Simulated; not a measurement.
# Be started in the widest void in perovskite SrHfO3, 41 atoms, charge 0, part 2 of 3

unnamed code, PAW. Earlier steps stand in the parts before.

## (3) HSE06 on the final geometry

in.yaml

```yaml
crystal:
  lattice:
    - [8.211132, 0.000000, 0.000000]
    - [0.000000, 8.211132, 0.000000]
    - [0.000000, 0.000000, 8.211132]
  atoms:
    - { symbol: Sr, position: [0.995658, 0.991434, 0.997241] }
    - { symbol: Sr, position: [0.016447, 0.999313, 0.487217] }
    - { symbol: Sr, position: [0.986580, 0.511287, 0.007252] }
    - { symbol: Sr, position: [0.005653, 0.494839, 0.499846] }
    - { symbol: Sr, position: [0.524302, 0.996589, 0.986317] }
    - { symbol: Sr, position: [0.522415, 0.029516, 0.464072] }
    - { symbol: Sr, position: [0.494737, 0.508885, 0.003827] }
    - { symbol: Sr, position: [0.506177, 0.442862, 0.487829] }
    - { symbol: Hf, position: [0.250815, 0.251350, 0.242066] }
    - { symbol: Hf, position: [0.251431, 0.251114, 0.753416] }
    - { symbol: Hf, position: [0.258317, 0.749103, 0.252030] }
    - { symbol: Hf, position: [0.231627, 0.754759, 0.770969] }
    - { symbol: Hf, position: [0.761744, 0.249751, 0.239137] }
    - { symbol: Hf, position: [0.758000, 0.249147, 0.743496] }
    - { symbol: Hf, position: [0.749930, 0.748105, 0.261390] }
    - { symbol: Hf, position: [0.755661, 0.752504, 0.728607] }
    - { symbol: O, position: [0.233031, 0.299395, 0.000289] }
    - { symbol: O, position: [0.280872, 0.223634, 0.499593] }
    - { symbol: O, position: [0.226856, 0.708574, 0.009722] }
    - { symbol: O, position: [0.301539, 0.798744, 0.515910] }
    - { symbol: O, position: [0.783253, 0.230067, 0.991934] }
    - { symbol: O, position: [0.735202, 0.254913, 0.491543] }
    - { symbol: O, position: [0.785009, 0.761168, 0.996301] }
    - { symbol: O, position: [0.621418, 0.722752, 0.494270] }
    - { symbol: O, position: [0.005811, 0.289912, 0.268477] }
    - { symbol: O, position: [0.004180, 0.207648, 0.720305] }
    - { symbol: O, position: [0.010232, 0.711253, 0.273963] }
    - { symbol: O, position: [0.000596, 0.805725, 0.739066] }
    - { symbol: O, position: [0.506084, 0.220235, 0.224902] }
    - { symbol: O, position: [0.504234, 0.290682, 0.766817] }
    - { symbol: O, position: [0.502189, 0.793264, 0.205517] }
    - { symbol: O, position: [0.490371, 0.711591, 0.769911] }
    - { symbol: O, position: [0.211930, 0.001820, 0.228626] }
    - { symbol: O, position: [0.277707, 0.004089, 0.807260] }
    - { symbol: O, position: [0.296027, 0.501747, 0.285686] }
    - { symbol: O, position: [0.208456, 0.505393, 0.720962] }
    - { symbol: O, position: [0.786709, 0.000190, 0.261785] }
    - { symbol: O, position: [0.700839, 0.998489, 0.726491] }
    - { symbol: O, position: [0.720789, 0.498801, 0.231624] }
    - { symbol: O, position: [0.795204, 0.500498, 0.744395] }
    - { symbol: Be, position: [0.465978, 0.742713, 0.585706] }
  symmetry: { detect: false }
kpoints:
  mp_grid: { grid: [1, 1, 1], shift: [0.25, 0.25, 0.25] }
hamiltonian:
  xc: hse06
scf:
  occupations: { method: fermi_dirac, width: 0.01 }
output:
  forces: true
  eigenvalues: true
  populations: true
  eigenstates: { kpoints: [[0.25, 0.25, 0.25]], e_range: [-6.0, 6.0], localisation: true }
```

Started as:

```console
> dft run in.yaml --threads 8 --pin off --max-ram 13300MiB --runs-dir r --events-out ev --progress --plain
```

Output:

```text
Pseudopotentials: kind: paw
Functional definition: HSE06
  parameter a = 0.25
  parameter omega = 0.11/bohr
  exchange = pbe_x - a*pbe_x_sr(omega) + a*exact_x_sr(omega)
  correlation = pbe_c
Crystal: 41 atoms, lattice volume = 553.617 Å³
Basis set: ecut = 420 eV, 10827 PW (Γ), exchange–correlation on 120×120×120 points (8 copies of the dense FFT grid, shifted against one another)
Bands: 261, of which v1, the nominal top of the filled ones, is band 217 counted from 1 (216 counted from 0)
Symmetry: 1 space group operations
k-points: 1
Non-local potential: Sr, projectors of the file, l = 0: 3, l = 1: 2, l = 2: 2
Non-local potential: Hf, projectors of the file, l = 0: 3, l = 1: 2, l = 2: 2, l = 3: 3
Non-local potential: O, projectors of the file, l = 0: 2, l = 1: 2, l = 2: 1
Non-local potential: Be, projectors of the file, l = 0: 2, l = 1: 2, l = 2: 1
PAW form: soft (Blöchl's): semilocal exchange-correlation on the pseudo side does not see the compensation charge
PAW frozen core: Sr, regenerated for the run's functional, and the local potential with it (the file was generated under x = pbe(κ = 0.804, μ = 0.2195149727645171), c = pbe(β = 0.06672455060314922))
PAW frozen core: Hf, regenerated for the run's functional, and the local potential with it (the file was generated under x = pbe(κ = 0.804, μ = 0.2195149727645171), c = pbe(β = 0.06672455060314922))
PAW frozen core: O, regenerated for the run's functional, and the local potential with it (the file was generated under x = pbe(κ = 0.804, μ = 0.2195149727645171), c = pbe(β = 0.06672455060314922))
PAW frozen core: Be, regenerated for the run's functional, and the local potential with it (the file was generated under x = pbe(κ = 0.804, μ = 0.2195149727645171), c = pbe(β = 0.06672455060314922))
PAW one-centre angular grid: Sr, 110 points (default); XC on 64 Gauss nodes
PAW one-centre angular grid: Hf, 590 points (default); XC on 64 Gauss nodes
PAW one-centre angular grid: O, 110 points (default); XC on 96 Gauss nodes
PAW one-centre angular grid: Be, 110 points (default); XC on 64 Gauss nodes
Initial density: superposition of atomic densities (neutral atoms: chi_scale 0, normalization atom), corrected by the library's trained network
Initial wavefunctions: pseudopotential atomic-orbital guess
Functional: x = pbe(κ = 0.804, μ = 0.2195149727645171), c = pbe(β = 0.06672455060314922), warm-up for x = pbe(κ = 0.804, μ = 0.2195149727645171) + 0.25 (exact − pbe) at short range (hse, ω = 0.20786987370883472 Å⁻¹), c = pbe(β = 0.06672455060314922); HSE06 as pw.x's `hse` composes it (authors' and Libxc's form: `xc: wpbeh`)
SCF iter   1: F=—  HF=-167905.575985 eV  |F-HF|=—  |Δ(HF+E_count)|=         —  Δρ=8.18e-3  dr2=1.50e0  ethr=1.77e-3  ⟨swp⟩=11.0  Hψ=1210  notcnv=0
preconditioner: auto → none  [insulator: Δε(μ)=1.052 eV  Ē_g=14.519 eV  σ=0.010 eV  W_gap=1.00  n_scr=170 (ndim 8)  ℏωp=29.7 eV  f_vac=0.010  D(μ)=0.00/eV (n_scr^D=0)]
SCF iter   2: F=—  HF=-167905.598726 eV  |F-HF|=—  |Δ(HF+E_count)|=   2.27e-2  Δρ=1.03e-2  dr2=2.51e0  ethr=3.45e-4  ⟨swp⟩=11.0  Hψ=794  notcnv=0  defer=11
iter 3 solved again at ethr=1.51e-5 eV; its pass at ethr=3.45e-4 eV (dr2=6.57e-2 eV) is discarded
SCF iter   3: F=—  HF=-167905.242531 eV  |F-HF|=—  |Δ(HF+E_count)|=   3.56e-1  Δρ=3.35e-3  dr2=6.27e-2  ethr=1.51e-5  ⟨swp⟩=12.0  Hψ=1450  notcnv=0  defer=6
SCF iter   4: F=—  HF=-167905.242085 eV  |F-HF|=—  |Δ(HF+E_count)|=   4.46e-4  Δρ=2.08e-3  dr2=5.29e-2  ethr=1.44e-5  ⟨swp⟩=7.0  Hψ=750  notcnv=0  defer=2
SCF iter   5: F=—  HF=-167905.234469 eV  |F-HF|=—  |Δ(HF+E_count)|=   7.62e-3  Δρ=8.90e-4  dr2=1.86e-2  ethr=1.22e-5  ⟨swp⟩=5.0  Hψ=619  notcnv=0  defer=2
SCF iter   6: F=—  HF=-167905.230878 eV  |F-HF|=—  |Δ(HF+E_count)|=   3.59e-3  Δρ=3.26e-4  dr2=5.75e-4  ethr=4.29e-6  ⟨swp⟩=7.0  Hψ=634  notcnv=0  defer=2
SCF iter   7: F=—  HF=-167905.230996 eV  |F-HF|=—  |Δ(HF+E_count)|=   1.18e-4  Δρ=1.93e-4  dr2=3.60e-4  ethr=1.33e-7  ⟨swp⟩=7.0  Hψ=826  notcnv=0  defer=6
SCF iter   8: F=—  HF=-167905.230960 eV  |F-HF|=—  |Δ(HF+E_count)|=   3.54e-5  Δρ=9.99e-5  dr2=1.01e-4  ethr=8.29e-8  ⟨swp⟩=5.0  Hψ=505  notcnv=0  defer=3
SCF iter   9: F=-167905.230944 eV  HF=-167905.230950 eV  |F-HF|=6.21e-6  |Δ(HF+E_count)|=   9.82e-6  Δρ=3.44e-5  dr2=9.20e-6  ethr=2.33e-8  ⟨swp⟩=6.0  Hψ=575  notcnv=0  defer=3
SCF 1 stopped early in 9 iterations: F = -167905.230944 eV  dr2 = 9.20e-6
Initial density: handed on by an earlier stage of this run
Initial wavefunctions: those handed on with the density
Functional: x = pbe(κ = 0.804, μ = 0.2195149727645171) + 0.25 (exact − pbe) at short range (hse, ω = 0.20786987370883472 Å⁻¹), c = pbe(β = 0.06672455060314922); HSE06 as pw.x's `hse` composes it (authors' and Libxc's form: `xc: wpbeh`)
Exchange kernel: α = 0.2500, screened, ω = 0.2079 Å⁻¹, Wigner–Seitz truncation, v(0) = 795.0058 eV·Å³, q-mesh 1×1×1, nearest image of the exchange supercell L = 8.21 Å, pair-density grid 40×40×40, without the augmentation charges, whose exchange is taken in its separable form (sized by the pseudopotential files, 54×54×54 at the most)
Frozen-core exchange: fock
SCF iter   1: F=—  HF=-167925.930005 eV  |F-HF|=—  |Δ(HF+E_count)|=         —  Δρ=9.15e-3  dr2=5.76e-1  ethr=2.12e-8  ⟨swp⟩=14.0  Hψ=1787  notcnv=0
preconditioner: auto → none  [insulator: Δε(μ)=1.288 eV  Ē_g=17.618 eV  σ=0.010 eV  W_gap=1.00  n_scr=170 (ndim 8)  ℏωp=29.7 eV  f_vac=0.011  D(μ)=0.00/eV (n_scr^D=0)]
SCF iter   2: F=—  HF=-167925.449302 eV  |F-HF|=—  |Δ(HF+E_count)|=   4.81e-1  Δρ=6.74e-3  dr2=1.61e-1  ethr=2.12e-8  ⟨swp⟩=8.0  Hψ=1442  notcnv=0
SCF iter   3: F=—  HF=-167925.411819 eV  |F-HF|=—  |Δ(HF+E_count)|=   3.75e-2  Δρ=1.96e-3  dr2=4.21e-2  ethr=2.12e-8  ⟨swp⟩=6.0  Hψ=1255  notcnv=0
SCF iter   4: F=—  HF=-167925.609014 eV  |F-HF|=—  |Δ(HF+E_count)|=   1.97e-1  Δρ=1.79e-3  dr2=2.13e-2  ethr=2.12e-8  ⟨swp⟩=6.0  Hψ=1287  notcnv=0
SCF iter   5: F=—  HF=-167925.598986 eV  |F-HF|=—  |Δ(HF+E_count)|=   1.00e-2  Δρ=7.76e-4  dr2=2.93e-3  ethr=2.12e-8  ⟨swp⟩=6.0  Hψ=1060  notcnv=0
SCF iter   6: F=—  HF=-167925.596614 eV  |F-HF|=—  |Δ(HF+E_count)|=   2.37e-3  Δρ=2.50e-4  dr2=5.82e-4  ethr=2.12e-8  ⟨swp⟩=5.0  Hψ=832  notcnv=0
SCF iter   7: F=—  HF=-167925.599192 eV  |F-HF|=—  |Δ(HF+E_count)|=   2.58e-3  Δρ=2.11e-4  dr2=2.83e-4  ethr=2.12e-8  ⟨swp⟩=5.0  Hψ=955  notcnv=0
SCF iter   8: F=-167925.599097 eV  HF=-167925.599104 eV  |F-HF|=6.77e-6  |Δ(HF+E_count)|=   8.74e-5  Δρ=5.15e-5  dr2=2.91e-5  ethr=2.12e-8  ⟨swp⟩=5.0  Hψ=636  notcnv=0
SCF 2 stopped early in 8 iterations: F = -167925.599097 eV  dr2 = 2.91e-5
  Residual-converged pass: ⟨swp⟩=5.0  Hψ=797  notcnv=0  max |occ|·‖R‖ = 5.2e-6 eV (tolerance 6.7e-6 eV)  dr2=2.93e-5  dr2_onsite=1.52e-6  max |Δocc| = 0.0e0
hybrid outer 1: dexx = +2.077e-1 eV, tail = 4.22e-3 eV
SCF iter   1: F=—  HF=-167925.591530 eV  |F-HF|=—  |Δ(HF+E_count)|=         —  Δρ=1.00e-4  dr2=4.16e-5  ethr=4.86e-6  ⟨swp⟩=10.0  Hψ=546  notcnv=0
preconditioner: auto → none  [insulator: Δε(μ)=1.207 eV  Ē_g=17.410 eV  σ=0.010 eV  W_gap=1.00  n_scr=170 (ndim 8)  ℏωp=29.7 eV  f_vac=0.014  D(μ)=0.00/eV (n_scr^D=0)]
SCF iter   2: F=—  HF=-167925.591540 eV  |F-HF|=—  |Δ(HF+E_count)|=   1.04e-5  Δρ=4.02e-5  dr2=8.26e-6  ethr=8.08e-9  ⟨swp⟩=4.0  Hψ=829  notcnv=0
SCF iter   3: F=—  HF=-167925.591565 eV  |F-HF|=—  |Δ(HF+E_count)|=   2.45e-5  Δρ=2.41e-5  dr2=4.61e-6  ethr=6.99e-10  ⟨swp⟩=6.0  Hψ=856  notcnv=0  defer=1
SCF iter   4: F=—  HF=-167925.591564 eV  |F-HF|=—  |Δ(HF+E_count)|=   6.93e-7  Δρ=8.92e-6  dr2=1.15e-6  ethr=6.99e-10  ⟨swp⟩=4.0  Hψ=566  notcnv=0
SCF iter   5: F=—  HF=-167925.591564 eV  |F-HF|=—  |Δ(HF+E_count)|=   3.34e-7  Δρ=2.96e-6  dr2=2.22e-7  ethr=2.24e-10  ⟨swp⟩=4.0  Hψ=614  notcnv=0
SCF iter   6: F=—  HF=-167925.591564 eV  |F-HF|=—  |Δ(HF+E_count)|=   8.53e-7  Δρ=3.89e-6  dr2=9.44e-8  ethr=8.80e-12  ⟨swp⟩=6.0  Hψ=921  notcnv=0  defer=3
SCF iter   7: F=—  HF=-167925.591564 eV  |F-HF|=—  |Δ(HF+E_count)|=   3.15e-8  Δρ=1.75e-6  dr2=2.82e-8  ethr=8.80e-12  ⟨swp⟩=4.0  Hψ=638  notcnv=0
SCF iter   8: F=—  HF=-167925.591564 eV  |F-HF|=—  |Δ(HF+E_count)|=   7.97e-8  Δρ=1.29e-6  dr2=1.43e-8  ethr=3.11e-12 (applied; sched 1.25e-12)  ⟨swp⟩=8.0  Hψ=670  notcnv=0  defer=5
SCF iter   9: F=-167925.591564 eV  HF=-167925.591564 eV  |F-HF|=1.69e-9  |Δ(HF+E_count)|=   9.02e-9  Δρ=6.05e-7  dr2=2.60e-9  ethr=3.51e-12 (applied; sched 1.25e-12)  ⟨swp⟩=9.0  Hψ=603  notcnv=0  defer=11
SCF 3 converged in 9 iterations: F = -167925.591564 eV  dr2 = 2.60e-9
  Residual-converged pass: ⟨swp⟩=3.0  Hψ=558  notcnv=0  max |occ|·‖R‖ = 1.6e-6 eV (tolerance 2.0e-6 eV)  dr2=2.61e-9  dr2_onsite=3.13e-10  max |Δocc| = 0.0e0
[... from here the SCF cycle lines were not kept, up to the last twenty ...]
hybrid outer 2: dexx = +2.776e-5 eV, tail = 7.88e-7 eV, Δε = 9.85e-3 eV (about 3.48e-4 eV left of the loop's levels), ΔF = 2.63e-2 eV/Å (tail 4.05e-3)
SCF iter   1: F=—  HF=-167925.591563 eV  |F-HF|=—  |Δ(HF+E_count)|=         —  Δρ=2.96e-6  dr2=4.82e-8  ethr=9.08e-10  ⟨swp⟩=20.0  Hψ=716  notcnv=1
preconditioner: auto → none  [insulator: Δε(μ)=1.206 eV  Ē_g=17.412 eV  σ=0.010 eV  W_gap=1.00  n_scr=170 (ndim 8)  ℏωp=29.7 eV  f_vac=0.014  D(μ)=0.00/eV (n_scr^D=0)]
SCF iter   2: F=-167925.591563 eV  HF=-167925.591563 eV  |F-HF|=4.92e-9  |Δ(HF+E_count)|=   6.00e-9  Δρ=1.69e-6  dr2=9.27e-9  ethr=9.88e-12  ⟨swp⟩=6.0  Hψ=744  notcnv=0  defer=3
SCF 4 converged in 2 iterations: F = -167925.591563 eV  dr2 = 9.27e-9
  Residual-converged pass: ⟨swp⟩=3.0  Hψ=545  notcnv=0  max |occ|·‖R‖ = 1.3e-6 eV (tolerance 1.9e-6 eV)  dr2=9.42e-9  dr2_onsite=1.76e-9  max |Δocc| = 0.0e0
hybrid outer 3: dexx = +2.670e-8 eV, tail = 2.33e-8 eV, Δε = 1.80e-4 eV (about 5.09e-5 eV left of the loop's levels), ΔF = 3.80e-4 eV/Å (tail 5.24e-4)
WARN: the filled states extend beyond the cell (their overlap across the Brillouin zone is 0.334, against 0 in a metal and nearly 1 for localised states). With one k-point a hybrid's gap, moments and forces can then be wrong. Use a denser k-mesh, or a larger cell for a defect
NSCF: frozen V_eff on 1 k-points
hybrid SCF converged: 3 outer / 19 inner (+9 warm-up), last move |dexx| = 2.67e-8 eV, tail = 2.33e-8 eV
Stability not checked: this state was not tested for a lower state beside it, because the functional holds exact exchange (a hybrid, or Hartree-Fock), whose exchange loop this test does not read (fock_operator; see scf.lower_state_search)
Free energy (F): -167925.591563 eV
Harris-Foulkes:  -167925.591563 eV  (|F-HF|=4.92e-9)
Internal energy: -167925.591563 eV  (E = F + TS)
E sigma→0 (E₀):  -167925.591563 eV
Fermi energy:    15.436681 eV
--- Per-component energies (eV) ---
  E_band       = -1931.827013
  E_kinetic    = 9586.347592
  E_local      = -64605.918605  (includes V_loc(G=0)·N_el)
  E_nonlocal   = -7320.849687
  E_hartree    = 28397.925303
  E_xc         = -4450.112014
  E_vxc        = -4544.225422  (∫ρ·V_xc dr)
  E_exx        = -1582.942874  (= α·E_x^exact, valence–valence)
  E_paw        = -80308.691082  (= ΣΔE_a)
  E_vpaw       = 11322.780952  (= ΣTr[D̂ρ^β])
  E_aug_tail   = 0.058745  (compensation charges beyond the density's cutoff)
  E_ewald      = -47647.000590
  E_core_change = 5.591649  (= ΣΔE_core)
  E_smearing   = -0.000000  (= −TS)
  E_closure    = 0.000001  (closes the sum)
  Σ components = -167925.591563   (vs F -167925.591563, Δ=-2.91e-11)
--- Forces (eV/Å), atoms counted from 1 ---
  atom   1  Sr    -0.03035177    -0.03214471    -0.00287423
  atom   2  Sr    -0.12256724    -0.10492311     0.03282835
  atom   3  Sr    -0.01353772     0.03669619    -0.00387624
  atom   4  Sr    -0.06115409     0.09884293    -0.00532873
  atom   5  Sr     0.02470161    -0.01679477     0.01637575
  atom   6  Sr     0.03115647    -0.04080981     0.02571417
  atom   7  Sr     0.05368781    -0.00586155     0.01495399
  atom   8  Sr     0.03199724     0.06462529     0.00302871
  atom   9  Hf     0.00282150     0.01097139     0.00387022
  atom  10  Hf    -0.04159498    -0.00040012     0.01852795
  atom  11  Hf    -0.11418803     0.00534965    -0.07671126
  atom  12  Hf    -0.18740263     0.02457139     0.01910020
  atom  13  Hf     0.01736587    -0.00351675     0.00984334
  atom  14  Hf     0.01951172    -0.00210310    -0.00405033
  atom  15  Hf     0.20070819     0.00292136     0.32936090
  atom  16  Hf     0.20291400    -0.05231151    -0.42591478
  atom  17  O     -0.01087726    -0.05700251     0.00845042
  atom  18  O      0.02491688    -0.00679528    -0.01262981
  atom  19  O      0.04352540     0.03759460    -0.06472795
  atom  20  O      0.19319145    -0.16353163     0.14919549
  atom  21  O     -0.01797289     0.02220022     0.04079429
  atom  22  O     -0.00875623     0.02066371     0.00104199
  atom  23  O     -0.02669815     0.00236896     0.06383981
  atom  24  O     -0.69062087     0.00442456     0.23482912
  atom  25  O     -0.00117642    -0.04200371    -0.04913377
  atom  26  O      0.01565478     0.04924752     0.04669183
  atom  27  O      0.29354191     0.01328841    -0.15217090
  atom  28  O      0.39682085    -0.00742121     0.21698103
  atom  29  O     -0.03867227     0.02373854    -0.00536955
  atom  30  O     -0.01331468    -0.02837978    -0.01598433
  atom  31  O     -0.15749747     0.00493758    -0.02736468
  atom  32  O     -0.21809683     0.10757118    -0.32916192
  atom  33  O      0.04832661     0.02735313     0.00487028
  atom  34  O     -0.00104995    -0.00877813    -0.00626210
  atom  35  O     -0.00815603    -0.00123840    -0.00742212
  atom  36  O      0.06373377    -0.00029325     0.00217067
  atom  37  O     -0.05730954     0.14433713    -0.06393695
  atom  38  O     -0.03430274     0.16418397     0.06018875
  atom  39  O      0.01163432    -0.13154946    -0.02990357
  atom  40  O     -0.06304637    -0.15553013     0.05454084
  atom  41  Be     0.24208292    -0.00452646    -0.07439622
  max |Σ_I F_I| component: 5.09e-5 eV/Å
--- Band table (eV) ---
  k-point 0: bands = ["-52.7041", "-52.6521", "-52.6124", "-52.6025", "-52.5965", "-52.5530", "-52.1946", "-52.0082", "-24.6849", "-24.5270", "-24.4714", "-24.4561", "-24.3615", "-24.3173", "-24.2355", "-24.1524", "-20.2898", "-20.2835", "-20.2575", "-20.2504", "-20.2264", "-20.2149", "-20.1773", "-20.1576", "-20.1363", "-20.1248", "-20.1126", "-20.1072", "-20.1045", "-20.0781", "-20.0719", "-20.0572", "-20.0494", "-19.9971", "-19.7958", "-19.6233", "-19.6165", "-19.5586", "-19.5008", "-19.2663", "-9.3516", "-8.9701", "-8.7391", "-8.6897", "-8.4949", "-8.3046", "-8.1506", "-8.0737", "-7.9910", "-7.9354", "-7.8384", "-7.8045", "-7.7576", "-7.6890", "-7.6478", "-7.5999", "-7.4506", "-7.4361", "-7.4023", "-7.3410", "-7.2749", "-7.1928", "-7.0850", "-6.9750", "-5.4493", "-5.4063", "-5.3502", "-5.3081", "-5.2733", "-5.2206", "-5.2067", "-5.1736", "-5.1434", "-5.1312", "-5.1212", "-5.0738", "-5.0439", "-4.9928", "-4.9513", "-4.9264", "-4.8906", "-4.8495", "-4.8109", "-4.7842", "-4.7488", "-4.7215", "-4.6622", "-4.6017", "-2.5247", "-2.5217", "-2.5210", "-2.5152", "-2.5121", "-2.5103", "-2.5089", "-2.4841", "-2.4818", "-2.4793", "-2.4767", "-2.4745", "-2.4689", "-2.4660", "-2.4481", "-2.4360", "-2.4344", "-2.4320", "-2.4315", "-2.4207", "-2.4087", "-2.4076", "-2.4068", "-2.4023", "-2.3958", "-2.3935", "-2.3922", "-2.3910", "-2.3905", "-2.3867", "-2.3858", "-2.3705", "-2.3678", "-2.3638", "-2.3582", "-2.3504", "-2.3439", "-2.3364", "-2.3338", "-2.3239", "-2.3183", "-2.3100", "-2.0927", "-2.0884", "-2.0601", "-2.0545", "-2.0501", "-2.0030", "-2.0005", "-1.8949", "-1.8910", "-1.8864", "-1.8793", "-1.8590", "-1.8120", "-1.8045", "4.9224", "4.9939", "5.4944", "5.5192", "5.6974", "5.8075", "5.8831", "5.9398", "6.0120", "6.1101", "6.1388", "6.2117", "6.2417", "6.2972", "6.3266", "6.4118", "6.4740", "6.5493", "6.6030", "6.7827", "6.9410", "7.0003", "7.0593", "7.1109", "7.1889", "7.2217", "7.2672", "7.3115", "7.3814", "7.4179", "7.4571", "7.5140", "7.5384", "7.5745", "7.6647", "7.6863", "7.7201", "7.7673", "7.8199", "7.9409", "7.9855", "8.1245", "8.1510", "8.2392", "8.2996", "8.3696", "8.4400", "8.4872", "8.5606", "8.6398", "8.6781", "8.7280", "8.7533", "8.7936", "8.8431", "8.8763", "8.9175", "8.9264", "8.9986", "9.0424", "9.0931", "9.1235", "9.1677", "9.2262", "9.2618", "9.3669", "9.4252", "9.4557", "9.5124", "9.6022", "9.6915", "9.7594", "14.8339", "16.0395", "16.1226", "16.2518", "16.3970", "16.5303", "16.6301", "16.8903", "17.0935", "17.2583", "17.3275", "17.3675", "17.4329", "17.4663", "17.5480", "17.6666", "17.7193", "17.7667", "17.8463", "17.9055", "17.9700", "18.1040", "18.1797", "18.2444", "18.2675", "18.3641", "18.4575", "18.5640", "18.6159", "18.7047", "18.7616", "18.9049", "18.9979", "19.0661", "19.0990", "19.1531", "19.2523", "19.3269", "19.3621", "19.4356", "19.5033", "19.5509", "19.6189", "19.6869", "19.7903"]
--- Löwdin populations: 41 sites ---
  site symbol       q [e]
     0     Sr      8.2311
     1     Sr      8.2828
     2     Sr      8.2342
     3     Sr      8.2722
     4     Sr      8.2352
     5     Sr      8.2408
     6     Sr      8.2376
     7     Sr      8.2367
     8     Hf     24.6654
     9     Hf     24.6286
    10     Hf     24.6681
    11     Hf     24.7608
    12     Hf     24.7211
    13     Hf     24.6739
    14     Hf     24.8604
    15     Hf     24.9739
    16      O      6.8855
    17      O      6.9684
    18      O      6.8517
    19      O      7.0576
    20      O      6.8998
    21      O      6.9474
    22      O      7.0139
    23      O      7.0501
    24      O      6.8973
    25      O      6.9067
    26      O      6.9297
    27      O      6.8244
    28      O      6.9651
    29      O      6.9484
    30      O      6.9375
    31      O      7.0586
    32      O      6.9320
    33      O      6.9274
    34      O      6.9370
    35      O      6.9413
    36      O      6.9182
    37      O      6.9284
    38      O      6.9169
    39      O      6.9215
    40     Be      0.4479
  spilling = 0.007061 (of n_electrons = 434.000000)
```

Wall time 58 s (8 threads of AMD EPYC 9R45, shared host); peak memory 3 GiB.

The program warns that the k points sampled are too few to trust the gap.

Top filled level 14.834 eV, lowest empty level 16.040 eV: 1.21 eV apart at the single k point (¼, ¼, ¼).

Frontier states and how far they spread:

| level (eV) | spin | filling | atoms sharing it | main element | its share | largest atom |
| --- | --- | --- | --- | --- | --- | --- |
| 0.00 | both | 2.00 | 10.3 | Hf | 0.42 | Hf16 (0.21) |
| 1.21 | both | 0.00 | 18.4 | Hf | 0.52 | Hf13 (0.13) |
| 1.29 | both | 0.00 | 20.8 | Hf | 0.50 | Hf13 (0.12) |
| 1.42 | both | 0.00 | 20.1 | Hf | 0.53 | Hf9 (0.11) |
| 1.56 | both | 0.00 | 17.9 | Hf | 0.57 | Hf9 (0.12) |
| 1.70 | both | 0.00 | 20.2 | Hf | 0.54 | Hf14 (0.11) |
| 1.80 | both | 0.00 | 19.3 | Hf | 0.51 | Hf12 (0.13) |

On these atoms HSE06 leaves forces up to 0.73 eV/Å (on O24), as they were relaxed at another level of theory (and may have been on other k points).

[end of part 2 of 3]
